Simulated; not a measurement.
# Tl2SnH4: from a guess to a relaxed structure

Aim: relax a trial structure of Tl2SnH4 and see where it ends.

Program: an electronic-structure code. Level of theory: DFT PBE, scalar-relativistic, plane waves, PAW. These are calculated values, not measurements.

### Step 1. The structure to begin with

It takes space group P-6m2 (No. 187, hexagonal). The conventional cell has a = 5.831 Å, b = 5.831 Å, c = 6.675 Å, α = 90.00°, β = 90.00°, γ = 120.00°. Tl (site symmetry 3m) has 2 H at 1.09 to 1.13 Å as nearest neighbours. Sn (site symmetry -6m2) is surrounded by 3 H at 3.37 Å and 6 Tl at 3.54 Å. Around H (site symmetry 3m) lie 1 H at 1.12 Å and 1 Tl at 1.13 Å. H (site symmetry -6m2) is surrounded by 2 H at 1.12 Å. H (site symmetry -6m2) is surrounded by 2 Tl at 1.09 Å.

As a file:

```cif
data_structure
_symmetry_space_group_name_H-M 'P 1'
_symmetry_Int_Tables_number 1
_cell_length_a 5.8314
_cell_length_b 5.8314
_cell_length_c 6.6749
_cell_angle_alpha 90.000
_cell_angle_beta 90.000
_cell_angle_gamma 120.000
_cell_volume 196.57
loop_
_atom_site_label
_atom_site_type_symbol
_atom_site_fract_x
_atom_site_fract_y
_atom_site_fract_z
_atom_site_occupancy
Tl1 Tl 0.00000 0.00000 0.83600 1
Tl2 Tl 0.00000 0.00000 0.16400 1
Sn1 Sn 0.33333 0.66667 0.00000 1
H1 H 0.00000 0.00000 0.33278 1
H2 H 0.00000 0.00000 0.66722 1
H3 H 0.00000 0.00000 0.50000 1
H4 H 0.00000 0.00000 0.00000 1
```

The cell is invented: random cell by space group and Wyckoff sites (P-6m2, No. 187). Lengths come from tabulated atomic sizes and are only a guess.

### Step 2. Probe: one point on a coarse mesh

The input, input.yaml:

```yaml
crystal:
  lattice:
    - [5.83137235, 0.0, 0.0]
    - [-2.91568618, 5.0501166, 0.0]
    - [0.0, 0.0, 6.67494473]
  atoms:
    - { symbol: Tl, position: [0.0, 0.0, 0.83600204] }
    - { symbol: Tl, position: [0.0, 0.0, 0.16399796] }
    - { symbol: Sn, position: [0.33333333, 0.66666667, 0.0] }
    - { symbol: H, position: [0.0, 0.0, 0.33277673] }
    - { symbol: H, position: [0.0, 0.0, 0.66722327] }
    - { symbol: H, position: [0.0, 0.0, 0.5] }
    - { symbol: H, position: [0.0, 0.0, 0.0] }
basis:
  ecutwfc: 420
kpoints:
  mp_grid: { grid: [3, 3, 4] }
hamiltonian:
  xc: pbe
scf:
  occupations: { method: gaussian, width: 0.1 }
  lower_state_search: "off"
output:
  forces: true
  stress: true
  eigenvalues: true
```

Run with:

```bash
$ dft run input.yaml --threads 1 --pin off --max-ram 2560MiB --backend cpu --events-out ev --progress --plain --runs-dir out
```

The log of the run, shortened:

```text
Warning: RAYON_NUM_THREADS=1 ignored (pool sized by the plan → 1); use --threads N
[...]
Pseudopotentials: kind: paw
Pseudopotential: Tl, paw, valence charge 13, recommended cutoff 420 eV (normal), Tl.paw
Pseudopotential: Sn, paw, valence charge 14, recommended cutoff 420 eV (normal), Sn.paw
Pseudopotential: H, paw, valence charge 1, recommended cutoff 420 eV (normal), H.paw
Functional definition: PBE
[...]
Crystal: 7 atoms, lattice volume = 196.571 Å³
Basis set: ecut = 420 eV, 3827 PW (Γ), exchange–correlation on 80×80×90 points (8 copies of the dense FFT grid, shifted against one another)
Bands: 29, of which v1, the nominal top of the filled ones, is band 22 counted from 1 (21 counted from 0)
Symmetry: 12 space group operations
[...]
Free energy (F): -28936.724108 eV
[...]
E sigma→0 (E₀):  -28936.714812 eV
Entropy (-TS):   -0.018593 eV (-2.656 meV/atom)
Fermi energy:    3.064648 eV
[...]
--- Forces (eV/Å), atoms counted from 1 ---
  atom   1  Tl    -0.00000000     0.00000000   -18.26413569
  atom   2  Tl     0.00000000     0.00000000    18.26413569
  atom   3  Sn     0.00000000    -0.00000000     0.00000000
  atom   4  H      0.00000000     0.00000000    33.54919660
  atom   5  H      0.00000000     0.00000000   -33.54919660
  atom   6  H      0.00000000     0.00000000     0.00000000
  atom   7  H     -0.00000000    -0.00000000     0.00000000
[...]
--- Stress (GPa, compression-positive) ---
       -2.695726       0.000000       0.000000
        0.000000      -2.695726       0.000000
        0.000000       0.000000     159.718822
  P = ⅓ Tr σ = 51.4425 GPa (514.425 kbar)
--- Band table (eV; the first three rows and the last of 9) ---
[...]
```

It took 5.6 s on 1 thread of Arm Neoverse V2, shared host; peak memory 0.37 GiB.

The probe gives pressure 51.4 GPa, largest force 33.55 eV/Å, gap on this mesh none (metal). A guess like this is first relaxed loosely on the coarse mesh.

### Step 3. Coarse relaxation

input.yaml, as its differences from that of step 2:

```diff
@@ -26 +26,6 @@
   eigenvalues: true
+relax:
+  adjacent_minimum: "off"
+  f_tol: 0.04
+  max_steps: 70
+  cell: { stress_tol: 0.4 }
```

Run with:

```bash
$ dft run input.yaml --threads 1 --pin off --max-ram 2560MiB --backend cpu --events-out ev --progress --plain --runs-dir out
```

The log of the run:

```text
Warning: RAYON_NUM_THREADS=1 ignored (pool sized by the plan → 1); use --threads N
Engine: dft, aarch64-unknown-linux-gnu
[... 5 set-up lines as earlier in the session ...]
  parameter kappa = 0.804
  parameter beta = 0.06672455060314922
  exchange = pbe_x(kappa = kappa, mu = beta*pi^2/3)
  correlation = pbe_c(beta = beta)
Crystal: 7 atoms, lattice volume = 196.571 Å³
Basis set: ecut = 420 eV, 3827 PW (Γ), exchange–correlation on 80×80×90 points (8 copies of the dense FFT grid, shifted against one another)
Bands: 29, of which v1, the nominal top of the filled ones, is band 22 counted from 1 (21 counted from 0)
[... 1 set-up line as earlier in the session ...]
Space group: P-6m2 (ITA 187), of the structure as read, at distance tolerance 5.8e-5 Å
k-points: 9 of 36 (time reversal used)
Non-local potential: Tl, projectors of the file, l = 0: 2, l = 1: 2, l = 2: 2, l = 3: 1
Non-local potential: Sn, projectors of the file, l = 0: 2, l = 1: 2, l = 2: 2, l = 3: 2
Non-local potential: H, projectors of the file, l = 0: 2, l = 1: 1
PAW form: soft (Blöchl's): semilocal exchange-correlation on the pseudo side does not see the compensation charge
PAW one-centre angular grid: Tl, 590 points (default); XC on 64 Gauss nodes
PAW one-centre angular grid: Sn, 590 points (default); XC on 64 Gauss nodes
PAW one-centre angular grid: H, 110 points (default); XC on 64 Gauss nodes
Initial density: superposition of atomic densities (neutral atoms: chi_scale 0, normalization atom), corrected by the library's trained network
Initial wavefunctions: pseudopotential atomic-orbital guess
Functional: x = pbe(κ = 0.804, μ = 0.2195149727645171), c = pbe(β = 0.06672455060314922)
SCF iter   1: F=—  HF=-28937.059211 eV  |F-HF|=—  |Δ(HF+E_count)|=         —  Δρ=2.15e-2  dr2=2.22e0  ethr=1.77e-3  ⟨swp⟩=11.3  Hψ=1949  notcnv=0
preconditioner: auto → LDOS  [metal: Δε(μ)=0.059 eV  Ē_g=12.626 eV  σ=0.100 eV  W_gap=0.31  n_scr=22 (ndim 8)  ℏωp=13.5 eV  f_vac=0.227  D(μ)=3.06/eV (n_scr^D=20)  β→1.0]
SCF iter   2: F=—  HF=-28936.813969 eV  |F-HF|=—  |Δ(HF+E_count)|=   2.45e-1  Δρ=1.22e-2  dr2=5.38e-1  ethr=1.77e-3  ⟨swp⟩=3.0  Hψ=623  notcnv=0  defer=14
SCF iter   3: F=—  HF=-28936.750171 eV  |F-HF|=—  |Δ(HF+E_count)|=   6.38e-2  Δρ=6.68e-3  dr2=2.10e-1  ethr=1.22e-3  ⟨swp⟩=3.7  Hψ=588  notcnv=0  defer=14
SCF iter   4: F=—  HF=-28936.727967 eV  |F-HF|=—  |Δ(HF+E_count)|=   2.22e-2  Δρ=2.04e-3  dr2=1.83e-2  ethr=4.76e-4  ⟨swp⟩=1.9  Hψ=344  notcnv=0  defer=14
SCF iter   5: F=—  HF=-28936.723879 eV  |F-HF|=—  |Δ(HF+E_count)|=   4.09e-3  Δρ=3.50e-4  dr2=5.30e-4  ethr=4.16e-5  ⟨swp⟩=2.4  Hψ=442  notcnv=0  defer=14
SCF iter   6: F=—  HF=-28936.724113 eV  |F-HF|=—  |Δ(HF+E_count)|=   2.34e-4  Δρ=1.46e-4  dr2=4.36e-5  ethr=1.21e-6  ⟨swp⟩=2.6  Hψ=494  notcnv=0  defer=14
SCF iter   7: F=—  HF=-28936.724106 eV  |F-HF|=—  |Δ(HF+E_count)|=   6.74e-6  Δρ=4.35e-5  dr2=4.95e-6  ethr=9.91e-8  ⟨swp⟩=2.6  Hψ=512  notcnv=0  defer=14
SCF iter   8: F=—  HF=-28936.724108 eV  |F-HF|=—  |Δ(HF+E_count)|=   1.58e-6  Δρ=1.62e-5  dr2=8.21e-7  ethr=1.13e-8  ⟨swp⟩=2.8  Hψ=531  notcnv=0  defer=14
SCF iter   9: F=—  HF=-28936.724108 eV  |F-HF|=—  |Δ(HF+E_count)|=   1.42e-8  Δρ=7.68e-6  dr2=1.74e-7  ethr=1.87e-9  ⟨swp⟩=2.2  Hψ=464  notcnv=0  defer=14
SCF iter  10: F=-28936.724108 eV  HF=-28936.724108 eV  |F-HF|=8.59e-10  |Δ(HF+E_count)|=   1.01e-8  Δρ=1.39e-6  dr2=4.18e-9  ethr=2.27e-10  ⟨swp⟩=14.0  Hψ=1606  notcnv=0
SCF 1 converged in 10 iterations: F = -28936.724108 eV  dr2 = 4.18e-9
relax step   1: F+E_penalty+E_count = -28936.72410803 eV  Δ(F+E_penalty+E_count) = +0.000e0 eV  max|allowed force component| = 3.355e1 eV/Å  Δτ_max = 0.0000 Å  P = +51.442 GPa  Ω = 196.571 Å³  (10 SCF iters, dr2 threshold 1.00e-7 eV, accepted)
[... from here on, the SCF cycles and remarks between the steps are left out ...]
relax step   2: F+E_penalty+E_count = -28954.03442864 eV  Δ(F+E_penalty+E_count) = -1.731e1 eV  max|allowed force component| = 1.705e1 eV/Å  Δτ_max = 0.1950 Å  P = +28.473 GPa  Ω = 203.012 Å³  energy of the carried Pulay correction = -5.764e-3 eV  (8 SCF iters, dr2 threshold 7.00e-7 eV, accepted)
relax step   3: F+E_penalty+E_count = -28961.93318089 eV  Δ(F+E_penalty+E_count) = -7.899e0 eV  max|allowed force component| = 7.233e0 eV/Å  Δτ_max = 0.1256 Å  P = +16.597 GPa  Ω = 210.673 Å³  energy of the carried Pulay correction = -1.238e-2 eV  (8 SCF iters, dr2 threshold 7.00e-7 eV, accepted)
relax step   4: F+E_penalty+E_count = -28965.49702675 eV  Δ(F+E_penalty+E_count) = -3.564e0 eV  max|allowed force component| = 2.502e0 eV/Å  Δτ_max = 0.0732 Å  P = +10.104 GPa  Ω = 218.066 Å³  energy of the carried Pulay correction = -1.854e-2 eV  (8 SCF iters, dr2 threshold 7.00e-7 eV, accepted)
relax step   5: F+E_penalty+E_count = -28967.37236502 eV  Δ(F+E_penalty+E_count) = -1.875e0 eV  max|allowed force component| = 1.196e0 eV/Å  Δτ_max = 0.0175 Å  P = +6.525 GPa  Ω = 224.795 Å³  energy of the carried Pulay correction = -2.396e-2 eV  (8 SCF iters, dr2 threshold 7.00e-7 eV, accepted)
relax step   6: F+E_penalty+E_count = -28968.68267484 eV  Δ(F+E_penalty+E_count) = -1.310e0 eV  max|allowed force component| = 6.540e-1 eV/Å  Δτ_max = 0.0142 Å  P = +4.429 GPa  Ω = 229.555 Å³  energy of the carried Pulay correction = -2.768e-2 eV  (11 SCF iters, dr2 threshold 7.00e-7 eV, accepted)
relax step   7: F+E_penalty+E_count = -28969.64476172 eV  Δ(F+E_penalty+E_count) = -9.621e-1 eV  max|allowed force component| = 2.347e-1 eV/Å  Δτ_max = 0.0145 Å  P = +2.678 GPa  Ω = 232.866 Å³  energy of the carried Pulay correction = -3.023e-2 eV  (9 SCF iters, dr2 threshold 7.00e-7 eV, accepted)
relax step   8: F+E_penalty+E_count = -28970.28115128 eV  Δ(F+E_penalty+E_count) = -6.364e-1 eV  max|allowed force component| = 6.995e-2 eV/Å  Δτ_max = 0.0098 Å  P = +0.376 GPa  Ω = 232.464 Å³  energy of the carried Pulay correction = -2.992e-2 eV  (8 SCF iters, dr2 threshold 7.00e-7 eV, accepted)
relax step   9: F+E_penalty+E_count = -28970.75416063 eV  Δ(F+E_penalty+E_count) = -4.730e-1 eV  max|allowed force component| = 7.697e-2 eV/Å  Δτ_max = 0.0024 Å  P = -1.210 GPa  Ω = 215.461 Å³  energy of the carried Pulay correction = -1.639e-2 eV  (7 SCF iters, dr2 threshold 7.00e-7 eV, accepted)
relax step  10: F+E_penalty+E_count = -28971.03626300 eV  Δ(F+E_penalty+E_count) = -2.821e-1 eV  max|allowed force component| = 7.516e-2 eV/Å  Δτ_max = 0.0021 Å  P = -1.047 GPa  Ω = 194.505 Å³  energy of the carried Pulay correction = +1.889e-3 eV  (7 SCF iters, dr2 threshold 7.00e-7 eV, accepted)
relax step  11: F+E_penalty+E_count = -28971.17808719 eV  Δ(F+E_penalty+E_count) = -1.418e-1 eV  max|allowed force component| = 7.272e-2 eV/Å  Δτ_max = 0.0066 Å  P = -0.184 GPa  Ω = 173.438 Å³  energy of the carried Pulay correction = +2.236e-2 eV  (6 SCF iters, dr2 threshold 7.00e-7 eV, accepted)
relax step  12: F+E_penalty+E_count = -28971.17980341 eV  Δ(F+E_penalty+E_count) = -1.716e-3 eV  max|allowed force component| = 2.839e-2 eV/Å  Δτ_max = 0.0023 Å  P = +0.003 GPa  Ω = 172.544 Å³  energy of the carried Pulay correction = +2.328e-2 eV  (5 SCF iters, dr2 threshold 4.12e-7 eV, accepted)
relax step  13: F+E_penalty+E_count = -28971.66099391 eV  Δ(F+E_penalty+E_count) = -4.812e-1 eV  max|allowed force component| = 8.678e-2 eV/Å  Δτ_max = 0.0000 Å  P = +2.755 GPa  Ω = 172.544 Å³  stress off target by 8.06e0 GPa  SCF on the basis re-selected at this cell (its energy is not comparable with the rows above)  (7 SCF iters)
relax step  14: F+E_penalty+E_count = -28971.88006071 eV  Δ(F+E_penalty+E_count) = -2.191e-1 eV  max|allowed force component| = 1.695e-1 eV/Å  Δτ_max = 0.0034 Å  P = +1.236 GPa  Ω = 177.095 Å³  energy of the carried Pulay correction = -2.094e-3 eV  (6 SCF iters, dr2 threshold 7.00e-7 eV, accepted)
relax step  15: F+E_penalty+E_count = -28971.98664171 eV  Δ(F+E_penalty+E_count) = -1.066e-1 eV  max|allowed force component| = 1.373e-1 eV/Å  Δτ_max = 0.0155 Å  P = +0.480 GPa  Ω = 177.224 Å³  energy of the carried Pulay correction = -2.230e-3 eV  (7 SCF iters, dr2 threshold 7.00e-7 eV, accepted)
relax step  16: F+E_penalty+E_count = -28972.01733491 eV  Δ(F+E_penalty+E_count) = -3.069e-2 eV  max|allowed force component| = 1.487e-1 eV/Å  Δτ_max = 0.0133 Å  P = +0.253 GPa  Ω = 178.303 Å³  energy of the carried Pulay correction = -2.740e-3 eV  (9 SCF iters, dr2 threshold 7.00e-7 eV, accepted)
relax step  17: F+E_penalty+E_count = -28972.08108710 eV  Δ(F+E_penalty+E_count) = -6.375e-2 eV  max|allowed force component| = 3.181e-1 eV/Å  Δτ_max = 0.0170 Å  P = +0.426 GPa  Ω = 174.875 Å³  energy of the carried Pulay correction = -1.280e-3 eV  (9 SCF iters, dr2 threshold 7.00e-7 eV, accepted)
relax step  18: F+E_penalty+E_count = -28972.26351792 eV  Δ(F+E_penalty+E_count) = -1.824e-1 eV  max|allowed force component| = 5.126e-1 eV/Å  Δτ_max = 0.0365 Å  P = +0.688 GPa  Ω = 168.842 Å³  energy of the carried Pulay correction = +1.371e-3 eV  (8 SCF iters, dr2 threshold 7.00e-7 eV, accepted)
relax step  19: F+E_penalty+E_count = -28972.55136340 eV  Δ(F+E_penalty+E_count) = -2.878e-1 eV  max|allowed force component| = 4.773e-1 eV/Å  Δτ_max = 0.0591 Å  P = +0.629 GPa  Ω = 161.709 Å³  energy of the carried Pulay correction = +4.641e-3 eV  (8 SCF iters, dr2 threshold 7.00e-7 eV, accepted)
relax step  20: F+E_penalty+E_count = -28972.81003375 eV  Δ(F+E_penalty+E_count) = -2.587e-1 eV  max|allowed force component| = 4.424e-1 eV/Å  Δτ_max = 0.0440 Å  P = +0.463 GPa  Ω = 150.771 Å³  energy of the carried Pulay correction = +9.987e-3 eV  (7 SCF iters, dr2 threshold 7.00e-7 eV, accepted)
relax step  21: F+E_penalty+E_count = -28973.02362264 eV  Δ(F+E_penalty+E_count) = -2.136e-1 eV  max|allowed force component| = 2.705e-1 eV/Å  Δτ_max = 0.0757 Å  P = +0.522 GPa  Ω = 136.351 Å³  energy of the carried Pulay correction = +1.766e-2 eV  (8 SCF iters, dr2 threshold 7.00e-7 eV, accepted)
relax step  22: F+E_penalty+E_count = -28973.02843492 eV  Δ(F+E_penalty+E_count) = -4.812e-3 eV  max|allowed force component| = 9.449e-2 eV/Å  Δτ_max = 0.0233 Å  P = +0.318 GPa  Ω = 132.526 Å³  energy of the carried Pulay correction = +1.979e-2 eV  (7 SCF iters, dr2 threshold 7.00e-7 eV, accepted)
relax step  23: F+E_penalty+E_count = -28973.02229380 eV  Δ(F+E_penalty+E_count) = +6.141e-3 eV  max|allowed force component| = 2.389e-1 eV/Å  Δτ_max = 0.0142 Å  P = -0.460 GPa  Ω = 139.828 Å³  energy of the carried Pulay correction = +1.568e-2 eV  (7 SCF iters, dr2 threshold 7.00e-7 eV, rejected (line search))
relax step  24: F+E_penalty+E_count = -28973.03934732 eV  Δ(F+E_penalty+E_count) = -1.091e-2 eV  max|allowed force component| = 5.144e-2 eV/Å  Δτ_max = 0.0134 Å  P = -0.011 GPa  Ω = 135.816 Å³  energy of the carried Pulay correction = +1.792e-2 eV  (9 SCF iters, accepted)
relax step  25: F+E_penalty+E_count = -28973.04028825 eV  Δ(F+E_penalty+E_count) = -9.409e-4 eV  max|allowed force component| = 2.299e-3 eV/Å  Δτ_max = 0.0053 Å  P = +0.037 GPa  Ω = 136.157 Å³  energy of the carried Pulay correction = +1.773e-2 eV  (6 SCF iters, dr2 threshold 1.65e-7 eV, accepted)
relax step  26: F+E_penalty+E_count = -28973.12605107 eV  Δ(F+E_penalty+E_count) = -8.576e-2 eV  max|allowed force component| = 7.361e-2 eV/Å  Δτ_max = 0.0000 Å  P = +0.762 GPa  Ω = 136.157 Å³  stress off target by 2.27e0 GPa  SCF on the basis re-selected at this cell (its energy is not comparable with the rows above)  (8 SCF iters)
relax step  27: F+E_penalty+E_count = -28973.14558167 eV  Δ(F+E_penalty+E_count) = -1.953e-2 eV  max|allowed force component| = 3.790e-2 eV/Å  Δτ_max = 0.0059 Å  P = +0.295 GPa  Ω = 137.889 Å³  energy of the carried Pulay correction = -8.994e-4 eV  (7 SCF iters, dr2 threshold 7.00e-7 eV, accepted)
relax step  28: F+E_penalty+E_count = -28973.14855792 eV  Δ(F+E_penalty+E_count) = -2.976e-3 eV  max|allowed force component| = 3.133e-3 eV/Å  Δτ_max = 0.0049 Å  P = +0.004 GPa  Ω = 139.335 Å³  energy of the carried Pulay correction = -1.645e-3 eV  (6 SCF iters, dr2 threshold 7.00e-7 eV, accepted)
relax step  29: F+E_penalty+E_count = -28973.15024724 eV  Δ(F+E_penalty+E_count) = -1.689e-3 eV  max|allowed force component| = 2.251e-3 eV/Å  Δτ_max = 0.0000 Å  P = +0.007 GPa  Ω = 139.335 Å³  stress off target by 3.82e-2 GPa  SCF on the basis re-selected at this cell (its energy is not comparable with the rows above)  (5 SCF iters)
basis re-selected at this cell: Δ(F+E_penalty+E_count) = -1.689e-3 eV, ΔP = +0.003 GPa vs the last step (what re-selecting the basis moved, of the pressure what is left beyond the Pulay correction that the steps carried, after the strain that the cell walked since its last selection, with what the two solves' SCF thresholds leave and, on support functions, any second-order correction that the steps lacked; it is no measure of the basis error at this ecutwfc). This SCF's stress stands 3.82e-2 GPa from its target on what of the cell is left free (relax.cell.stress_tol is 4.00e-1 GPa) and its largest allowed force component is 2.25e-3 eV/Å (relax.f_tol is 4.00e-2 eV/Å): within both
SCF converged after 5 iterations
Free energy (F): -28973.150247 eV
Harris-Foulkes:  -28973.150247 eV  (|F-HF|=6.66e-10)
Internal energy: -28973.124611 eV  (E = F + TS)
E sigma→0 (E₀):  -28973.137429 eV
Entropy (-TS):   -0.025636 eV (-3.662 meV/atom)
Fermi energy:    5.629466 eV
--- Per-component energies (eV) ---
  E_band       = -274.214839
  E_kinetic    = 903.314848
  E_local      = -4871.688910  (includes V_loc(G=0)·N_el)
  E_nonlocal   = 607.662724
  E_hartree    = 2205.296726
  E_xc         = -877.835035
  E_vxc        = -423.584510  (∫ρ·V_xc dr)
  E_paw        = -24464.908814  (= ΣΔE_a)
  E_vpaw       = -900.508616  (= ΣTr[D̂ρ^β])
  E_aug_tail   = -0.004373  (compensation charges beyond the density's cutoff)
  E_ewald      = -2474.961778
  E_smearing   = -0.025636  (= −TS)
  E_closure    = -0.000000  (closes the sum)
  Σ components = -28973.150247   (vs F -28973.150247, Δ=0.00e0)
--- Forces (eV/Å), atoms counted from 1 ---
  atom   1  Tl     0.00000000     0.00000000     0.00102077
  atom   2  Tl     0.00000000     0.00000000    -0.00102077
  atom   3  Sn    -0.00000000    -0.00000000     0.00000000
  atom   4  H      0.00000000     0.00000000    -0.00225141
  atom   5  H      0.00000000     0.00000000     0.00225141
  atom   6  H      0.00000000     0.00000000    -0.00000000
  atom   7  H     -0.00000000    -0.00000000     0.00000000
  max |Σ_I F_I| component: 1.35e-16 eV/Å
--- Stress (GPa, compression-positive) ---
       -0.008624       0.000000      -0.000000
        0.000000      -0.008624      -0.000000
       -0.000000      -0.000000       0.038212
  P = ⅓ Tr σ = 0.0070 GPa (0.070 kbar)
--- Band table (eV; the first three rows and the last of 9) ---
  k-point 0: bands = ["-16.5051", "-16.5051", "-16.3873", "-16.3556", "-16.3556", "-6.2285", "-6.1512", "-6.1156", "-6.1156", "-6.1151", "-6.1151", "-5.8728", "-5.8728", "-5.8718", "-5.8718", "-5.1775", "-2.6793", "-2.5819", "-0.3899", "2.2905", "6.3890", "6.3962", "7.7355", "9.5349", "9.5349", "12.2469", "12.7405", "12.7405", "12.9048"]
[... 3 lines left out ...]
--- Relaxed structure (26 steps of the walk, 25 accepted, 3 SCFs on fresh bases) ---
  F+E_penalty+E_count = -28973.15024724 eV   max|allowed force component| = 2.251e-3 eV/Å   (the final SCF, on the basis selected at the relaxed cell)
  cell:  # Å, volume = 139.3353 Å³
    - [3.6720597316513386, 1.8178095098515528e-9, 0.0]
    - [-1.836029867399938, 3.180097010915023, 0.0]
    - [0.0, 0.0, 11.931937021656276]
  atoms:
    - { symbol: Tl, position: [-2.6433881514075723e-17, -1.586032901184301e-17, 0.7606564361995569] }
    - { symbol: Tl, position: [-2.6433881514075727e-17, -1.586032901184302e-17, 0.23934356380044297] }
    - { symbol: Sn, position: [0.3333333333333333, 0.6666666666666665, -1.2811558719047875e-18] }
    - { symbol: H, position: [-2.6433881514075733e-17, -1.586032901184302e-17, 0.41772487492696353] }
    - { symbol: H, position: [-2.6433881514075733e-17, -1.5860329011843016e-17, 0.5822751250730366] }
    - { symbol: H, position: [-2.643388151407574e-17, -1.5860329011843016e-17, 0.5] }
    - { symbol: H, position: [-2.6433881514075733e-17, -1.5860329011843013e-17, -1.2811558719047875e-18] }
```

It took 2.1 min on 1 thread of Arm Neoverse V2, shared host; peak memory 0.39 GiB.

Relaxation path:

```csv
step,E - E(step 1) (eV/cell),largest force component (eV/Å),pressure (GPa),volume (Å³)
1,0.0000,33.5492,51.44,196.57
2,-17.3103,17.0525,28.47,203.01
3,-25.2091,7.2328,16.60,210.67
4,-28.7729,2.5017,10.10,218.07
5,-30.6483,1.1959,6.52,224.80
6,-31.9586,0.6540,4.43,229.55
7,-32.9207,0.2347,2.68,232.87
8,-33.5570,0.0699,0.38,232.46
9,-34.0301,0.0770,-1.21,215.46
10,-34.3122,0.0752,-1.05,194.51
11,-34.4540,0.0727,-0.18,173.44
12,-34.4557,0.0284,0.00,172.54
13,-34.9369,0.0868,2.75,172.54
14,-35.1560,0.1695,1.24,177.09
15,-35.2625,0.1373,0.48,177.22
16,-35.2932,0.1487,0.25,178.30
17,-35.3570,0.3181,0.43,174.87
18,-35.5394,0.5126,0.69,168.84
19,-35.8273,0.4773,0.63,161.71
20,-36.0859,0.4424,0.46,150.77
21,-36.2995,0.2705,0.52,136.35
22,-36.3043,0.0945,0.32,132.53
23,-36.2982,0.2389,-0.46,139.83
24,-36.3152,0.0514,-0.01,135.82
25,-36.3162,0.0023,0.04,136.16
26,-36.4019,0.0736,0.76,136.16
27,-36.4215,0.0379,0.30,137.89
28,-36.4245,0.0031,0.00,139.34
29,-36.4261,0.0023,0.01,139.34
```

Step 1 is the start. Steps 13, 26, 29 each repeat the geometry before them on a plane-wave basis chosen anew, so the energy can jump there without any move. Step 23 was tried and not accepted.

|  | before | after | change |
| --- | --- | --- | --- |
| a (Å) | 5.831 | 3.672 | -37.0 % |
| b (Å) | 5.831 | 3.672 | -37.0 % |
| c (Å) | 6.675 | 11.932 | +78.8 % |
| volume (Å³/atom) | 28.08 | 19.91 | -29.1 % |
| shortest distance (Å) | 1.095 | 0.982 | -10.3 % |
| space group (0.01 Å) | P-6m2 | P-6m2 | same |

The run keeps the 12 symmetry operations of the start, so it could not have lowered the symmetry.

(Continued in part 2 of 4.)
